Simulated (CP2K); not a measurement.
**CH4F2OSSi (SMILES CO[Si](F)(F)S) at PM6**

What is the vertical ionisation energy of CH4F2OSSi at PM6? 

Program for the calculation: CP2K 2026.2.

2 further runs of the same task are left out: 1 that didn't finish, 1 set aside as unsound or not needed.

## Step 1: The molecule

CH4F2OSSi has 10 atoms, charge 0, and is taken as a singlet. As SMILES, `CO[Si](F)(F)S`. The coordinates come from a PBE0-D4/def2-TZVP relaxation. This is one conformer, not always the lowest.

Bond lengths: C1–O2 1.418 Å, O2–Si3 1.608 Å, Si3–F4 1.586 Å, Si3–F5 1.582 Å, Si3–S6 2.095 Å, C1–H7 1.093 Å, C1–H8 1.093 Å, C1–H9 1.090 Å, S6–H10 1.344 Å. Some angles: C1–O2–Si3 126.3°, O2–Si3–F4 108.5°, O2–Si3–F5 112.4°, O2–Si3–S6 110.7°, F4–Si3–F5 105.3°, F4–Si3–S6 113.1°, F5–Si3–S6 106.7°, O2–C1–H7 110.5°, O2–C1–H8 111.3°, O2–C1–H9 107.8°.

## Step 2: A single-point energy at PM6

mol.inp reads:

```
&GLOBAL
   PROJECT mol
   RUN_TYPE ENERGY
   PRINT_LEVEL MEDIUM
&END GLOBAL
&FORCE_EVAL
   METHOD QUICKSTEP
   &DFT
      CHARGE 0
      MULTIPLICITY 1
      &QS
         METHOD PM6
         EPS_DEFAULT 1.0E-10
         &SE
            &COULOMB
               CUTOFF [angstrom] 50
               RC_RANGE [angstrom] 0
            &END COULOMB
            &EXCHANGE
               CUTOFF [angstrom] 50
               RC_RANGE [angstrom] 0
            &END EXCHANGE
         &END SE
      &END QS
      # no periodic images
      &POISSON
         PERIODIC NONE
         POISSON_SOLVER ANALYTIC
      &END POISSON
      &SCF
         SCF_GUESS ATOMIC
         EPS_SCF 1.0E-06
         MAX_SCF 40
         &OT ON
            MINIMIZER DIIS
            PRECONDITIONER FULL_ALL
         &END OT
         &OUTER_SCF
            EPS_SCF 1.0E-06
            MAX_SCF 10
         &END OUTER_SCF
      &END SCF
      &PRINT
         &MOMENTS
            PERIODIC F
            REFERENCE COM
            MAX_MOMENT 1
         &END MOMENTS
         &MO_CUBES
            NLUMO 3
            NHOMO -1
            WRITE_CUBE F
         &END MO_CUBES
         &HIRSHFELD OFF
         &END HIRSHFELD
      &END PRINT
   &END DFT
   # structure
   &SUBSYS
      &CELL
         ABC [angstrom] 19.8 20.3 19.8
         PERIODIC NONE
      &END CELL
      &COORD
         C     -0.185100    -1.188400     1.142100
         O      0.269700     0.045300     0.611100
         Si    -0.235400     0.741900    -0.747600
         F     -0.346900    -0.370100    -1.872900
         F     -1.691100     1.346200    -0.611600
         S      1.026900     2.326500    -1.281900
         H     -1.168500    -1.067400     1.603100
         H     -0.242900    -1.957000     0.367000
         H      0.526500    -1.505100     1.904500
         H      2.130000     1.577100    -1.110900
      &END COORD
      &TOPOLOGY
         &CENTER_COORDINATES
         &END CENTER_COORDINATES
      &END TOPOLOGY
   &END SUBSYS
&END FORCE_EVAL
```

The run is started by

```console
$ OMP_NUM_THREADS=1 cp2k.psmp mol.inp > mol.out
```

Output:

```text
CP2K| version string:                                       CP2K version 2026.2
[...]
 GLOBAL| Method name                                                        CP2K
[...]
 GLOBAL| Run type                                                         ENERGY
[...]
                             - Atoms:                                         10
[...]
                             - Spherical basis functions:                     38
[...]
 Number of electrons:                                                         38
[...]
     1 OT DIIS     0.15E+00    0.0     0.33414934       -53.8980348082 -5.39E+01
[...]
     8 OT DIIS     0.15E+00    0.0     0.00000088       -61.1472223827 -2.07E-09
  *** SCF run converged in     8 steps ***
  Core-core repulsion energy [eV]:                           3053.06166869635126
  Core Hamiltonian energy [eV]:                             -2759.77479677541169
  Two-electron integral energy [eV]:                        -3914.37482387560567
  Electronic energy [eV]:                                   -4716.96220871321475
  Total energy [eV]:                                        -1663.90054001686303
  Atomic reference energy [eV]:                              1652.05163109422870
  Heat of formation [kcal/mol]:                              -273.24235261516890
[...]
 SE_DIPOLE| Moment [Debye]         -0.96472716       2.41691532      -1.82597885
 SE_DIPOLE| Derivative [a.u.]       0.00000000       0.00000000       0.00000000
 *** WARNING in qs_scf_post_se.F:140 :: Printing of MO cube files not ***
 *** implemented for Semi-Empirical method.                           ***
 ENERGY| Total FORCE_EVAL ( QS ) energy [hartree]            -61.147222382663344
[...]
```

Wall time 1.2 s (1 thread of Intel Xeon 6975P-C (Granite Rapids), shared host); peak memory 0.19 GiB.

## Step 3: The doublet cation at the same level

qs.inp reads:

```
&GLOBAL
    PROJECT_NAME qs
    RUN_TYPE ENERGY
    PRINT_LEVEL MEDIUM
&END GLOBAL

&FORCE_EVAL
    METHOD Quickstep
    &DFT
        CHARGE 1
        MULTIPLICITY 2
        UKS T
        &QS
            METHOD PM6
            EPS_DEFAULT 1.0E-10
            &SE
                &COULOMB
                    CUTOFF [angstrom] 50
                    RC_RANGE [angstrom] 0
                &END COULOMB
                &EXCHANGE
                    CUTOFF [angstrom] 50
                    RC_RANGE [angstrom] 0
                &END EXCHANGE
            &END SE
        &END QS
        &POISSON
            PERIODIC NONE
            POISSON_SOLVER ANALYTIC
        &END POISSON
        &SCF
            SCF_GUESS ATOMIC
            EPS_SCF 1.0E-06
            MAX_SCF 150
            ADDED_MOS 8
            &DIAGONALIZATION
                ALGORITHM STANDARD
            &END DIAGONALIZATION
            &MIXING
                METHOD DIRECT_P_MIXING
                ALPHA 0.4
            &END MIXING
        &END SCF
        &PRINT
            &MOMENTS
                PERIODIC F
                REFERENCE COM
                MAX_MOMENT 1
            &END MOMENTS
            &MO ON
                ENERGIES T
                OCCUPATION_NUMBERS T
                NDIGITS 6
                &EACH
                    QS_SCF 0
                &END EACH
                ADD_LAST NUMERIC
            &END MO
            &HIRSHFELD OFF
            &END HIRSHFELD
        &END PRINT
    &END DFT
    &SUBSYS
        &CELL
            ABC 19.8 20.3 19.8
            PERIODIC NONE
        &END CELL
        &COORD
            C     -0.185100    -1.188400     1.142100
            O      0.269700     0.045300     0.611100
            Si    -0.235400     0.741900    -0.747600
            F     -0.346900    -0.370100    -1.872900
            F     -1.691100     1.346200    -0.611600
            S      1.026900     2.326500    -1.281900
            H     -1.168500    -1.067400     1.603100
            H     -0.242900    -1.957000     0.367000
            H      0.526500    -1.505100     1.904500
            H      2.130000     1.577100    -1.110900
        &END COORD
        &TOPOLOGY
            &CENTER_COORDINATES
            &END CENTER_COORDINATES
        &END TOPOLOGY
    &END SUBSYS
&END FORCE_EVAL
```

The run is started by

```console
$ OMP_NUM_THREADS=1 cp2k.psmp -i qs.inp > qs.out 2>&1
```

Output:

```text
CP2K| version string:                                       CP2K version 2026.2
[...]
 GLOBAL| Method name                                                        CP2K
[...]
 GLOBAL| Run type                                                         ENERGY
[...]
                             - Atoms:                                         10
[...]
                             - Spherical basis functions:                     38
[...]
 Number of electrons:                                                         19
[...]
     1 P_Mix/Diag. 0.40E+00    0.0     0.70493108       -53.7659705548 -5.38E+01
[...]
    32 DIIS/Diag.  0.14E-06    0.0     0.00000032       -60.8140570213  9.95E-14
  *** SCF run converged in    32 steps ***
  Core-core repulsion energy [eV]:                           3053.06166869635126
  Core Hamiltonian energy [eV]:                             -2723.22164074376587
  Two-electron integral energy [eV]:                        -3969.34935486546601
  Electronic energy [eV]:                                   -4707.89631817649934
  Total energy [eV]:                                        -1654.83464948014762
  Atomic reference energy [eV]:                              1652.05163109422870
  Heat of formation [kcal/mol]:                               -64.17793369034490
[...]
 SE_DIPOLE| Moment [Debye]         -4.72610896      -2.90529825       0.30793954
 SE_DIPOLE| Derivative [a.u.]       0.00000000       0.00000000       0.00000000
 ENERGY| Total FORCE_EVAL ( QS ) energy [hartree]            -60.814057021265114
[...]
```

Run time: 0.93 s. Hardware: 1 thread of Intel Xeon 6975P-C (Granite Rapids), shared host; peak memory 0.19 GiB.

## Step 4: What came out

Level: PM6.

| quantity | value |
| --- | --- |
| singlet CH4F2OSSi: total energy | -61.14722 Eh |
| singlet CH4F2OSSi: dipole moment | 3.18 D |
| singlet CH4F2OSSi: heat of formation | -273.2 kcal/mol |
| doublet cation: total energy | -60.81406 Eh |
| doublet cation: HOMO energy (highest over α and β) | -15.84 eV |
| doublet cation: LUMO energy (lowest over α and β) | -8.68 eV |
| doublet cation: heat of formation | -64.2 kcal/mol |
| vertical ionisation energy (to the doublet cation) | 9.066 eV |

**Reading.** The vertical ionisation energy comes to 9.07 eV (209 kcal/mol).
